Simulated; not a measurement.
# Y2Si2MoP: a short molecular-dynamics run

What does Y2Si2MoP do over 60 steps of 1 fs under a Langevin thermostat at 2000 K? The cell is an element-swapped structure of 12 atoms, taken as it stands, without a relaxation.

All numbers below are computed with an electronic-structure code (DFT LDA, plane waves, PAW, scalar-relativistic, no spin polarisation).

## (1) The starting structure

The cell holds 12 atoms (Mo2P2Si4Y4): a = 7.119 Å, b = 7.119 Å, c = 4.296 Å, α = 90.00°, β = 90.00°, γ = 90.00°.

Coordinates:

```
CELL_PARAMETERS angstrom
7.11866 0.00000 0.00000
0.00000 7.11866 0.00000
0.00000 0.00000 4.29648
ATOMIC_POSITIONS crystal
Y 0.17653 0.67653 0.50000
Y 0.32347 0.17653 0.50000
Y 0.82347 0.32347 0.50000
Y 0.67653 0.82347 0.50000
Mo 0.00000 0.00000 0.00000
Mo 0.50000 0.50000 0.00000
Si 0.62546 0.12546 0.00000
Si 0.87454 0.62546 0.00000
Si 0.37454 0.87454 0.00000
Si 0.12546 0.37454 0.00000
P 0.00000 0.00000 0.50000
P 0.50000 0.50000 0.50000
```

## (2) Dynamics

File input.yaml:

```yaml
crystal:
  lattice:
    - [7.11865578, 0.0, 0.0]
    - [0.0, 7.11865578, 0.0]
    - [0.0, 0.0, 4.29648364]
  atoms:
    - { symbol: "Y", position: [0.17653, 0.67653, 0.5] }
    - { symbol: "Y", position: [0.32347, 0.17653, 0.5] }
    - { symbol: "Y", position: [0.82347, 0.32347, 0.5] }
    - { symbol: "Y", position: [0.67653, 0.82347, 0.5] }
    - { symbol: Mo, position: [0.0, 0.0, 0.0] }
    - { symbol: Mo, position: [0.5, 0.5, 0.0] }
    - { symbol: Si, position: [0.62546, 0.12546, 0.0] }
    - { symbol: Si, position: [0.87454, 0.62546, 0.0] }
    - { symbol: Si, position: [0.37454, 0.87454, 0.0] }
    - { symbol: Si, position: [0.12546, 0.37454, 0.0] }
    - { symbol: P, position: [0.0, 0.0, 0.5] }
    - { symbol: P, position: [0.5, 0.5, 0.5] }
kpoints:
  mp_grid: { grid: [2, 2, 4] }
magnetization:
  spin_polarized: false
scf:
  occupations: { method: cold, width: 0.15 }
hamiltonian:
  pseudopotentials: { kind: paw }
  xc: lda
basis:
  ecutwfc: 420
md:
  timestep: 1.0
  n_steps: 60
  ensemble: nvt_langevin
  temperature: 2000.0
  initial_velocities: maxwell_boltzmann
  seed: 857138
```

Command:

```
$ dft run input.yaml --threads 2 --pin off --max-ram 2560MiB --backend cpu --events-out ev --progress --plain --runs-dir out
```

Standard output:

```text
Warning: md: disabling space-group detection — thermal motion breaks the input geometry's symmetry, so no spatial operation reduces the k-mesh or symmetrises the density; time reversal is kept, so that k and −k are solved as one point where they differ and the mesh holds both, and exact exchange and, on two spinor components, a DFT+U term hold to it where the run has them: on two components no moment then forms, and a state that bears one, which a typed moment (crystal.atoms[].spin; refused beside efield: under a hybrid functional) reaches, can lie lower, under hf by electronvolts; crystal.symmetry.detect: false (a key that needs symmetry detection or time reversal refuses this as the deck is read) with time_reversal: false beside it drops time reversal too
Warning: RAYON_NUM_THREADS=2 ignored (pool sized by the plan → 2); use --threads N
Engine: dft, aarch64-unknown-linux-gnu
Pseudopotentials: kind: paw
Pseudopotential: Y, paw, valence charge 11, recommended cutoff 420 eV (normal), Y.paw
Pseudopotential: Mo, paw, valence charge 14, recommended cutoff 420 eV (normal), Mo.paw
Pseudopotential: Si, paw, valence charge 4, recommended cutoff 420 eV (normal), Si.paw
Pseudopotential: P, paw, valence charge 5, recommended cutoff 420 eV (normal), P.paw
Functional definition: SPW92
  exchange = slater_x
  correlation = pw_c
Crystal: 12 atoms, lattice volume = 217.725 Å³
Basis set: ecut = 420 eV, 4251 PW (Γ)
Bands: 61, of which v1, the nominal top of the filled ones, is band 49 counted from 1 (48 counted from 0)
Symmetry: 1 space group operations
k-points: 12 of 16 (time reversal used)
Non-local potential: Y, projectors of the file, l = 0: 3, l = 1: 2, l = 2: 2, l = 3: 1
Non-local potential: Mo, projectors of the file, l = 0: 3, l = 1: 2, l = 2: 2, l = 3: 1
Non-local potential: Si, projectors of the file, l = 0: 2, l = 1: 2, l = 2: 2
Non-local potential: P, projectors of the file, l = 0: 2, l = 1: 2, l = 2: 2
PAW form: soft (Blöchl's): semilocal exchange-correlation on the pseudo side does not see the compensation charge
PAW frozen core: Y, regenerated for the run's functional, and the local potential with it (the file was generated under x = pbe(κ = 0.804, μ = 0.2195149727645171), c = pbe(β = 0.06672455060314922))
PAW frozen core: Mo, regenerated for the run's functional, and the local potential with it (the file was generated under x = pbe(κ = 0.804, μ = 0.2195149727645171), c = pbe(β = 0.06672455060314922))
PAW frozen core: Si, regenerated for the run's functional, and the local potential with it (the file was generated under x = pbe(κ = 0.804, μ = 0.2195149727645171), c = pbe(β = 0.06672455060314922))
PAW frozen core: P, regenerated for the run's functional, and the local potential with it (the file was generated under x = pbe(κ = 0.804, μ = 0.2195149727645171), c = pbe(β = 0.06672455060314922))
PAW one-centre angular grid: Y, 590 points (default); XC on 64 Gauss nodes
PAW one-centre angular grid: Mo, 590 points (default); XC on 64 Gauss nodes
PAW one-centre angular grid: Si, 110 points (default); XC on 64 Gauss nodes
PAW one-centre angular grid: P, 110 points (default); XC on 64 Gauss nodes
Initial density: superposition of atomic densities (neutral atoms: chi_scale 0, normalization atom), corrected by the library's trained network
Initial wavefunctions: pseudopotential atomic-orbital guess
Functional: x = slater, c = lda
SCF iter   1: F=—  HF=-28564.206430 eV  |F-HF|=—  |Δ(HF+E_count)|=         —  Δρ=6.02e-3  dr2=4.88e-2  ethr=1.77e-3  ⟨swp⟩=7.4  Hψ=3042  notcnv=0
preconditioner: auto → Resta (q_TF=auto, 2.388 Å⁻¹)  ε∞=9.5  [insulator: Δε(μ)=0.168 eV  Ē_g=6.115 eV  σ=0.150 eV  W_gap=0.74  n_scr=46 (ndim 8)  ℏωp=17.8 eV  f_vac=0.000  D(μ)=3.82/eV (n_scr^D=22)  ε∞_Penn≈9.5]
SCF iter   2: F=—  HF=-28564.200403 eV  |F-HF|=—  |Δ(HF+E_count)|=   6.03e-3  S|Δr|=    0.00e0  Δρ=3.37e-3  dr2=1.61e-2  ethr=4.98e-5  ⟨swp⟩=2.1  Hψ=1090  notcnv=0
SCF iter   3: F=—  HF=-28564.197100 eV  |F-HF|=—  |Δ(HF+E_count)|=   3.30e-3  S|Δr|=    0.00e0  Δρ=3.99e-4  dr2=3.45e-4  ethr=1.65e-5  ⟨swp⟩=2.8  Hψ=1263  notcnv=0
SCF iter   4: F=—  HF=-28564.197009 eV  |F-HF|=—  |Δ(HF+E_count)|=   9.07e-5  S|Δr|=    0.00e0  Δρ=9.64e-5  dr2=2.31e-5  ethr=3.52e-7  ⟨swp⟩=2.4  Hψ=1159  notcnv=0
SCF iter   5: F=—  HF=-28564.196998 eV  |F-HF|=—  |Δ(HF+E_count)|=   1.15e-5  S|Δr|=    0.00e0  Δρ=1.73e-5  dr2=6.79e-7  ethr=2.36e-8  ⟨swp⟩=2.0  Hψ=941  notcnv=0
SCF iter   6: F=—  HF=-28564.197173 eV  |F-HF|=—  |Δ(HF+E_count)|=   1.76e-4  S|Δr|=    0.00e0  Δρ=4.17e-6  dr2=4.84e-8  ethr=6.93e-10  ⟨swp⟩=2.5  Hψ=1135  notcnv=0
SCF iter   7: F=-28564.197173 eV  HF=-28564.197173 eV  |F-HF|=1.44e-9  |Δ(HF+E_count)|=   9.13e-9  S|Δr|=    0.00e0  Δρ=7.90e-7  dr2=2.07e-9  ethr=1.22e-11  ⟨swp⟩=5.0  Hψ=2343  notcnv=0
SCF 1 converged in 7 iterations: F = -28564.197173 eV  dr2 = 2.07e-9
md step     0: t =     0.00 fs  T =  1833.3 K  F+E_penalty+E_count = -28564.19717345 eV  E_kin = 2.843720 eV  (7 SCF iters)
Initial density: handed on by an earlier stage of this run
Initial wavefunctions: those handed on with the density
iter 1 solved again at ethr=4.82e-6 eV; its pass at ethr=3.10e-3 eV (dr2=4.72e-3 eV) is discarded
SCF iter   1: F=—  HF=-28564.197638 eV  |F-HF|=—  |Δ(HF+E_count)|=         —  Δρ=8.88e-4  dr2=5.10e-3  ethr=4.82e-6  ⟨swp⟩=2.7  Hψ=3865  notcnv=0
preconditioner: auto → Resta (q_TF=auto, 2.388 Å⁻¹)  ε∞=9.5  [insulator: Δε(μ)=0.134 eV  Ē_g=6.111 eV  σ=0.150 eV  W_gap=0.62  n_scr=46 (ndim 8)  ℏωp=17.8 eV  f_vac=0.000  D(μ)=4.09/eV (n_scr^D=22)  ε∞_Penn≈9.5]
SCF iter   2: F=—  HF=-28564.196795 eV  |F-HF|=—  |Δ(HF+E_count)|=   8.43e-4  S|Δr|=    0.00e0  Δρ=4.71e-4  dr2=1.36e-3  ethr=4.82e-6  ⟨swp⟩=1.1  Hψ=733  notcnv=0
SCF iter   3: F=—  HF=-28564.196484 eV  |F-HF|=—  |Δ(HF+E_count)|=   3.11e-4  S|Δr|=    0.00e0  Δρ=6.67e-5  dr2=9.50e-6  ethr=1.39e-6  ⟨swp⟩=2.0  Hψ=1033  notcnv=0
SCF iter   4: F=—  HF=-28564.196657 eV  |F-HF|=—  |Δ(HF+E_count)|=   1.73e-4  S|Δr|=    0.00e0  Δρ=1.39e-5  dr2=7.54e-7  ethr=9.69e-9  ⟨swp⟩=2.2  Hψ=1213  notcnv=0
SCF iter   5: F=—  HF=-28564.196657 eV  |F-HF|=—  |Δ(HF+E_count)|=   1.89e-7  S|Δr|=    0.00e0  Δρ=2.60e-6  dr2=1.53e-8  ethr=7.70e-10  ⟨swp⟩=2.1  Hψ=1066  notcnv=0
SCF iter   6: F=-28564.196657 eV  HF=-28564.196657 eV  |F-HF|=2.58e-10  |Δ(HF+E_count)|=   2.60e-9  S|Δr|=    0.00e0  Δρ=5.22e-7  dr2=5.93e-10  ethr=1.22e-11  ⟨swp⟩=4.9  Hψ=2271  notcnv=0
SCF 2 converged in 6 iterations: F = -28564.196657 eV  dr2 = 5.93e-10
md step     1: t =     1.00 fs  T =  1757.2 K  F+E_penalty+E_count = -28564.19665712 eV  E_kin = 2.725564 eV  (6 SCF iters)
iter 1 solved again at ethr=4.91e-6 eV; its pass at ethr=3.10e-3 eV (dr2=4.81e-3 eV) is discarded
SCF iter   1: F=—  HF=-28564.181856 eV  |F-HF|=—  |Δ(HF+E_count)|=         —  Δρ=9.04e-4  dr2=5.43e-3  ethr=4.91e-6  ⟨swp⟩=2.4  Hψ=4017  notcnv=0
preconditioner: auto → Resta (q_TF=auto, 2.388 Å⁻¹)  ε∞=9.5  [insulator: Δε(μ)=0.120 eV  Ē_g=6.109 eV  σ=0.150 eV  W_gap=0.56  n_scr=46 (ndim 8)  ℏωp=17.8 eV  f_vac=0.000  D(μ)=4.09/eV (n_scr^D=22)  ε∞_Penn≈9.5]
SCF iter   2: F=—  HF=-28564.180991 eV  |F-HF|=—  |Δ(HF+E_count)|=   8.65e-4  S|Δr|=    0.00e0  Δρ=4.85e-4  dr2=1.50e-3  ethr=4.91e-6  ⟨swp⟩=1.0  Hψ=732  notcnv=0
SCF iter   3: F=—  HF=-28564.180684 eV  |F-HF|=—  |Δ(HF+E_count)|=   3.07e-4  S|Δr|=    0.00e0  Δρ=7.79e-5  dr2=1.68e-5  ethr=1.53e-6  ⟨swp⟩=2.0  Hψ=1047  notcnv=0
SCF iter   4: F=—  HF=-28564.180678 eV  |F-HF|=—  |Δ(HF+E_count)|=   6.51e-6  S|Δr|=    0.00e0  Δρ=1.97e-5  dr2=1.84e-6  ethr=1.71e-8  ⟨swp⟩=2.2  Hψ=1204  notcnv=0
SCF iter   5: F=—  HF=-28564.180854 eV  |F-HF|=—  |Δ(HF+E_count)|=   1.76e-4  S|Δr|=    0.00e0  Δρ=4.40e-6  dr2=9.28e-8  ethr=1.88e-9  ⟨swp⟩=2.0  Hψ=988  notcnv=0
```

## (3) More of the same log

The log, continued:

```text
SCF iter   6: F=-28564.180854 eV  HF=-28564.180854 eV  |F-HF|=1.07e-9  |Δ(HF+E_count)|=   2.39e-8  S|Δr|=    0.00e0  Δρ=7.52e-7  dr2=1.86e-9  ethr=1.22e-11  ⟨swp⟩=5.1  Hψ=2510  notcnv=0
SCF 3 converged in 6 iterations: F = -28564.180854 eV  dr2 = 1.86e-9
md step     2: t =     2.00 fs  T =  1891.4 K  F+E_penalty+E_count = -28564.18085422 eV  E_kin = 2.933722 eV  (6 SCF iters)
[... from here on, the SCF cycles and remarks between the steps are left out ...]
md step     3: t =     3.00 fs  T =  1873.5 K  F+E_penalty+E_count = -28564.15065867 eV  E_kin = 2.906068 eV  (6 SCF iters)
md step     4: t =     4.00 fs  T =  1671.3 K  F+E_penalty+E_count = -28564.10786639 eV  E_kin = 2.592412 eV  (6 SCF iters)
md step     5: t =     5.00 fs  T =  1596.8 K  F+E_penalty+E_count = -28564.05416820 eV  E_kin = 2.476840 eV  (5 SCF iters)
md step     6: t =     6.00 fs  T =  1662.8 K  F+E_penalty+E_count = -28563.99224154 eV  E_kin = 2.579155 eV  (5 SCF iters)
md step     7: t =     7.00 fs  T =  1661.9 K  F+E_penalty+E_count = -28563.92389778 eV  E_kin = 2.577807 eV  (4 SCF iters)
md step     8: t =     8.00 fs  T =  1600.4 K  F+E_penalty+E_count = -28563.85113894 eV  E_kin = 2.482443 eV  (5 SCF iters)
md step     9: t =     9.00 fs  T =  1570.1 K  F+E_penalty+E_count = -28563.77330580 eV  E_kin = 2.435362 eV  (5 SCF iters)
md step    10: t =    10.00 fs  T =  1399.8 K  F+E_penalty+E_count = -28563.69466042 eV  E_kin = 2.171203 eV  (6 SCF iters)
md step    11: t =    11.00 fs  T =  1168.7 K  F+E_penalty+E_count = -28563.62196390 eV  E_kin = 1.812722 eV  (5 SCF iters)
md step    12: t =    12.00 fs  T =  1275.7 K  F+E_penalty+E_count = -28563.55166733 eV  E_kin = 1.978768 eV  (5 SCF iters)
md step    13: t =    13.00 fs  T =  1127.6 K  F+E_penalty+E_count = -28563.48299988 eV  E_kin = 1.748967 eV  (5 SCF iters)
md step    14: t =    14.00 fs  T =   986.0 K  F+E_penalty+E_count = -28563.41732261 eV  E_kin = 1.529397 eV  (5 SCF iters)
md step    15: t =    15.00 fs  T =   975.5 K  F+E_penalty+E_count = -28563.35290263 eV  E_kin = 1.513192 eV  (5 SCF iters)
md step    16: t =    16.00 fs  T =   837.6 K  F+E_penalty+E_count = -28563.29224283 eV  E_kin = 1.299179 eV  (4 SCF iters)
md step    17: t =    17.00 fs  T =   701.6 K  F+E_penalty+E_count = -28563.23784679 eV  E_kin = 1.088328 eV  (5 SCF iters)
md step    18: t =    18.00 fs  T =   695.3 K  F+E_penalty+E_count = -28563.18327221 eV  E_kin = 1.078571 eV  (5 SCF iters)
md step    19: t =    19.00 fs  T =   650.2 K  F+E_penalty+E_count = -28563.12726187 eV  E_kin = 1.008488 eV  (5 SCF iters)
md step    20: t =    20.00 fs  T =   647.1 K  F+E_penalty+E_count = -28563.07759808 eV  E_kin = 1.003669 eV  (6 SCF iters)
md step    21: t =    21.00 fs  T =   701.0 K  F+E_penalty+E_count = -28563.03558032 eV  E_kin = 1.087379 eV  (5 SCF iters)
md step    22: t =    22.00 fs  T =   704.3 K  F+E_penalty+E_count = -28562.99733211 eV  E_kin = 1.092494 eV  (5 SCF iters)
md step    23: t =    23.00 fs  T =   696.5 K  F+E_penalty+E_count = -28562.96298045 eV  E_kin = 1.080338 eV  (5 SCF iters)
md step    24: t =    24.00 fs  T =   708.0 K  F+E_penalty+E_count = -28562.93473326 eV  E_kin = 1.098202 eV  (5 SCF iters)
md step    25: t =    25.00 fs  T =   725.6 K  F+E_penalty+E_count = -28562.91354270 eV  E_kin = 1.125476 eV  (5 SCF iters)
md step    26: t =    26.00 fs  T =   739.2 K  F+E_penalty+E_count = -28562.89513113 eV  E_kin = 1.146584 eV  (4 SCF iters)
md step    27: t =    27.00 fs  T =   760.4 K  F+E_penalty+E_count = -28562.87476182 eV  E_kin = 1.179510 eV  (4 SCF iters)
md step    28: t =    28.00 fs  T =   865.6 K  F+E_penalty+E_count = -28562.85726502 eV  E_kin = 1.342604 eV  (5 SCF iters)
md step    29: t =    29.00 fs  T =   899.9 K  F+E_penalty+E_count = -28562.84555936 eV  E_kin = 1.395777 eV  (5 SCF iters)
md step    30: t =    30.00 fs  T =   923.0 K  F+E_penalty+E_count = -28562.84253324 eV  E_kin = 1.431691 eV  (6 SCF iters)
md step    31: t =    31.00 fs  T =  1031.3 K  F+E_penalty+E_count = -28562.84437194 eV  E_kin = 1.599707 eV  (5 SCF iters)
md step    32: t =    32.00 fs  T =  1107.0 K  F+E_penalty+E_count = -28562.84555910 eV  E_kin = 1.717085 eV  (5 SCF iters)
md step    33: t =    33.00 fs  T =   943.2 K  F+E_penalty+E_count = -28562.84572295 eV  E_kin = 1.462942 eV  (5 SCF iters)
md step    34: t =    34.00 fs  T =   966.0 K  F+E_penalty+E_count = -28562.84782949 eV  E_kin = 1.498410 eV  (5 SCF iters)
md step    35: t =    35.00 fs  T =   938.8 K  F+E_penalty+E_count = -28562.85353469 eV  E_kin = 1.456198 eV  (4 SCF iters)
md step    36: t =    36.00 fs  T =   927.2 K  F+E_penalty+E_count = -28562.86353698 eV  E_kin = 1.438226 eV  (5 SCF iters)
md step    37: t =    37.00 fs  T =   953.0 K  F+E_penalty+E_count = -28562.87483720 eV  E_kin = 1.478224 eV  (5 SCF iters)
md step    38: t =    38.00 fs  T =   951.4 K  F+E_penalty+E_count = -28562.88253348 eV  E_kin = 1.475740 eV  (4 SCF iters)
md step    39: t =    39.00 fs  T =  1037.5 K  F+E_penalty+E_count = -28562.88775101 eV  E_kin = 1.609357 eV  (5 SCF iters)
md step    40: t =    40.00 fs  T =  1000.5 K  F+E_penalty+E_count = -28562.89242021 eV  E_kin = 1.551966 eV  (6 SCF iters)
md step    41: t =    41.00 fs  T =  1005.8 K  F+E_penalty+E_count = -28562.90188192 eV  E_kin = 1.560093 eV  (5 SCF iters)
md step    42: t =    42.00 fs  T =   887.2 K  F+E_penalty+E_count = -28562.91622997 eV  E_kin = 1.376117 eV  (5 SCF iters)
md step    43: t =    43.00 fs  T =   918.4 K  F+E_penalty+E_count = -28562.93238215 eV  E_kin = 1.424515 eV  (5 SCF iters)
md step    44: t =    44.00 fs  T =   923.7 K  F+E_penalty+E_count = -28562.95499694 eV  E_kin = 1.432718 eV  (5 SCF iters)
md step    45: t =    45.00 fs  T =   908.1 K  F+E_penalty+E_count = -28562.98308899 eV  E_kin = 1.408536 eV  (4 SCF iters)
md step    46: t =    46.00 fs  T =   973.5 K  F+E_penalty+E_count = -28563.01055824 eV  E_kin = 1.509954 eV  (5 SCF iters)
md step    47: t =    47.00 fs  T =   882.6 K  F+E_penalty+E_count = -28563.03928792 eV  E_kin = 1.368955 eV  (5 SCF iters)
md step    48: t =    48.00 fs  T =   975.8 K  F+E_penalty+E_count = -28563.07585684 eV  E_kin = 1.513655 eV  (5 SCF iters)
md step    49: t =    49.00 fs  T =   980.8 K  F+E_penalty+E_count = -28563.12094057 eV  E_kin = 1.521337 eV  (5 SCF iters)
md step    50: t =    50.00 fs  T =  1030.2 K  F+E_penalty+E_count = -28563.16819800 eV  E_kin = 1.597938 eV  (6 SCF iters)
md step    51: t =    51.00 fs  T =  1114.2 K  F+E_penalty+E_count = -28563.20955202 eV  E_kin = 1.728277 eV  (5 SCF iters)
md step    52: t =    52.00 fs  T =  1196.3 K  F+E_penalty+E_count = -28563.24231653 eV  E_kin = 1.855568 eV  (5 SCF iters)
md step    53: t =    53.00 fs  T =  1149.2 K  F+E_penalty+E_count = -28563.26665280 eV  E_kin = 1.782541 eV  (5 SCF iters)
md step    54: t =    54.00 fs  T =  1237.4 K  F+E_penalty+E_count = -28563.28287027 eV  E_kin = 1.919295 eV  (5 SCF iters)
md step    55: t =    55.00 fs  T =  1308.2 K  F+E_penalty+E_count = -28563.29053134 eV  E_kin = 2.029244 eV  (5 SCF iters)
md step    56: t =    56.00 fs  T =  1308.4 K  F+E_penalty+E_count = -28563.28658509 eV  E_kin = 2.029466 eV  (5 SCF iters)
md step    57: t =    57.00 fs  T =  1292.8 K  F+E_penalty+E_count = -28563.27188084 eV  E_kin = 2.005343 eV  (5 SCF iters)
md step    58: t =    58.00 fs  T =  1327.3 K  F+E_penalty+E_count = -28563.25195151 eV  E_kin = 2.058775 eV  (5 SCF iters)
md step    59: t =    59.00 fs  T =  1525.9 K  F+E_penalty+E_count = -28563.22408814 eV  E_kin = 2.366856 eV  (5 SCF iters)
iter 1 solved again at ethr=6.24e-6 eV; its pass at ethr=3.10e-3 eV (dr2=6.12e-3 eV) is discarded
SCF iter   1: F=—  HF=-28563.183970 eV  |F-HF|=—  |Δ(HF+E_count)|=         —  Δρ=1.04e-3  dr2=5.72e-3  ethr=6.24e-6  ⟨swp⟩=2.2  Hψ=3526  notcnv=0
preconditioner: auto → Kerker (q_TF=auto, 2.388 Å⁻¹)  [metal: Δε(μ)=0.055 eV  Ē_g=5.964 eV  σ=0.150 eV  W_gap=0.22  n_scr=46 (ndim 8)  ℏωp=17.8 eV  f_vac=0.000  D(μ)=5.29/eV (n_scr^D=38)]
SCF iter   2: F=—  HF=-28563.183122 eV  |F-HF|=—  |Δ(HF+E_count)|=   8.48e-4  S|Δr|=    0.00e0  Δρ=5.75e-4  dr2=1.91e-3  ethr=5.84e-6  ⟨swp⟩=1.1  Hψ=733  notcnv=0
SCF iter   3: F=—  HF=-28563.182676 eV  |F-HF|=—  |Δ(HF+E_count)|=   4.46e-4  S|Δr|=    0.00e0  Δρ=8.47e-5  dr2=3.40e-5  ethr=1.94e-6  ⟨swp⟩=2.0  Hψ=1018  notcnv=0
SCF iter   4: F=—  HF=-28563.182666 eV  |F-HF|=—  |Δ(HF+E_count)|=   9.58e-6  S|Δr|=    0.00e0  Δρ=1.96e-5  dr2=1.78e-6  ethr=3.47e-8  ⟨swp⟩=2.0  Hψ=1016  notcnv=0
SCF iter   5: F=—  HF=-28563.182842 eV  |F-HF|=—  |Δ(HF+E_count)|=   1.75e-4  S|Δr|=    0.00e0  Δρ=4.37e-6  dr2=8.91e-8  ethr=1.81e-9  ⟨swp⟩=2.3  Hψ=1067  notcnv=0
SCF iter   6: F=-28563.182842 eV  HF=-28563.182842 eV  |F-HF|=3.35e-9  |Δ(HF+E_count)|=   1.81e-8  S|Δr|=    0.00e0  Δρ=1.04e-6  dr2=4.96e-9  ethr=1.22e-11  ⟨swp⟩=5.1  Hψ=2404  notcnv=0
SCF 61 converged in 6 iterations: F = -28563.182842 eV  dr2 = 4.96e-9
md step    60: t =    60.00 fs  T =  1402.0 K  F+E_penalty+E_count = -28563.18284154 eV  E_kin = 2.174660 eV  (6 SCF iters)
SCF converged after 6 iterations
Stability not checked: this state was not tested for a lower state beside it, because cold or Methfessel-Paxton smearing, or corrected tetrahedra, fill the levels in a way that the test cannot read (fill_not_monotonic; see scf.lower_state_search)
Free energy (F): -28563.182842 eV
Harris-Foulkes:  -28563.182842 eV  (|F-HF|=3.35e-9)
Internal energy: -28563.182566 eV  (E = F + TS)
E sigma→0 (E₀):  -28563.182750 eV
Entropy (-TS):   -0.000276 eV (-0.023 meV/atom)
Fermi energy:    12.687332 eV
Step filling:    the computed levels leave a gap of 0.0288 eV = 0.2 smearing widths at the electron count; against every level under it full and every level over it empty, smearing changes F+E_penalty+E_count by +1.420 meV and its σ→0 estimate by +1.512 meV
--- Per-component energies (eV) ---
  E_band       = -493.283346
  E_kinetic    = 2442.770419
  E_local      = -4977.876052  (includes V_loc(G=0)·N_el)
  E_nonlocal   = 692.396787
  E_hartree    = 1741.917089
  E_xc         = -1409.697491
  E_vxc        = -1583.149442  (∫ρ·V_xc dr)
  E_paw        = -20102.765053  (= ΣΔE_a)
  E_vpaw       = -551.260415  (= ΣTr[D̂ρ^β])
  E_aug_tail   = 0.000101  (compensation charges beyond the density's cutoff)
  E_ewald      = -6952.764368
  E_core_change = 2.836001  (= ΣΔE_core)
  E_smearing   = -0.000276  (= −TS)
  E_closure    = 0.000000  (closes the sum)
  Σ components = -28563.182842   (vs F -28563.182842, Δ=0.00e0)
--- Forces (eV/Å), atoms counted from 1 ---
  atom   1  Y     -0.26122485    -0.24979900    -0.50191962
  atom   2  Y      0.26390752     0.70292645    -0.11758808
  atom   3  Y     -1.32854604     0.23081670    -1.16136950
  atom   4  Y      1.03719284     0.10173775    -0.70081883
  atom   5  Mo     0.95857685    -0.00771615    -1.69764958
  atom   6  Mo     0.18375455    -1.29032208     1.53900387
  atom   7  Si     0.16731614     0.08902112     0.20256610
  atom   8  Si     0.07023395     0.25577297     0.59058346
  atom   9  Si     0.02128168    -0.26199355     1.19396275
  atom  10  Si     0.17264852    -0.83044974     0.66718370
  atom  11  P     -0.77679581     0.63723732     1.38725653
  atom  12  P     -0.50828094     0.62273333    -1.40120052
  max |Σ_I F_I| component: 6.44e-5 eV/Å
--- MD trajectory: 60 steps, t = 0.0 → 60.0 fs ---
  final state: T = 1402.0 K   F+E_penalty+E_count = -28563.18284154 eV   E_kin = 2.174660 eV
```

Run time: 3.8 min. Hardware: 2 threads of Arm Neoverse V1, shared host; peak memory 0.56 GiB.

[end of part 1 of 2]
